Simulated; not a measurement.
# GaAsCl: the cost of one run

Computed with an electronic-structure code (DFT PBE+D3(BJ), scalar-relativistic, plane waves, PAW, unless a step's input says otherwise).

4 further runs of the same task are left out: 2 that didn't finish, 2 set aside as unsound or not needed.

### 1 The starting structure

The structure is trigonal, space group P3m1 (No. 156). The conventional cell has a = 4.090 Å, b = 4.090 Å, c = 28.000 Å, α = 90.00°, β = 90.00°, γ = 120.00°. Ga (site symmetry 3m) has 3 As at 2.41 Å as nearest neighbours. Around As (site symmetry 3m) lie 3 Ga at 2.41 Å.

As a file:

```cif
data_structure
_symmetry_space_group_name_H-M 'P 1'
_symmetry_Int_Tables_number 1
_cell_length_a 4.0899
_cell_length_b 4.0899
_cell_length_c 28.0000
_cell_angle_alpha 90.000
_cell_angle_beta 90.000
_cell_angle_gamma 120.000
_cell_volume 405.62
loop_
_atom_site_label
_atom_site_type_symbol
_atom_site_fract_x
_atom_site_fract_y
_atom_site_fract_z
_atom_site_occupancy
Ga1 Ga 0.33333 0.66667 0.50861 1
As1 As 0.66667 0.33333 0.49139 1
```

### 5 The grid

Atoms count from 1 in the order of the input.

Cl is moved over the surface cell; relaxed at each place: the height of the adsorbate's atoms; substrate rigid; the origin of the map has the adsorbate above Ga1.

First coordinate, position of Cl3 along the first surface vector, from above Ga1: 9 values from 0.000 to 0.889, periodic. Second coordinate, position of Cl3 along the second surface vector, from above Ga1: 9 values from 0.000 to 0.889, periodic.

Relaxed at each point: the height of the adsorbate's atoms; substrate rigid. Points are written as (first, second).

The two vectors of the plane (Å): (4.024, 0.000, 0.000); (-2.012, 3.485, 0.000).

(The set-up runs are not shown.)

### 6 Grid point (2/9, 4/9) of the map's two axes

File input.yaml:

```yaml
crystal:
  lattice:
    - [4.0241507803, 0.0, 0.0]
    - [-2.0120753902, 3.4850168044, 0.0]
    - [0.0, 0.0, 16.0876030551]
  atoms:
    - { symbol: Ga, position: [0.3333333333, 0.6666666667, 0.2851638643] }
    - { symbol: As, position: [0.6666666667, 0.3333333333, 0.2486386559] }
    - { symbol: Cl, position: [0.5555555556, 1.1111111111, 0.3948729267], spin: 1.0 }
basis:
  ecutwfc: 420
kpoints:
  mp_grid: { grid: [9, 9, 1] }
hamiltonian:
  xc: pbe
  pseudopotentials: { kind: paw, paw: { folder: soft_1 } }
  dispersion: d3bj
scf:
  occupations: { method: gaussian, width: 0.05 }
output:
  forces: true
  eigenvalues: true
  populations: true
magnetization:
  spin_polarized: true
relax:
  adjacent_minimum: "off"
  f_tol: 0.025
  max_steps: 16
  constraints: [{ sites: [0, 1] }, { sites: [2], fix: xy }]
efield:
  axis: 3
  dipole_correction: true
  ramp_width: 0.04
```

Run with:

```sh
$ dft run input.yaml --threads 1 --pin off --max-ram 3072MiB --backend cpu --events-out ev --progress --plain --runs-dir out
```

What time and memory should one allow on 1 thread of Intel Xeon Platinum 8488C (Sapphire Rapids), shared host?

About 2 min, with a peak of 0.61 GiB.
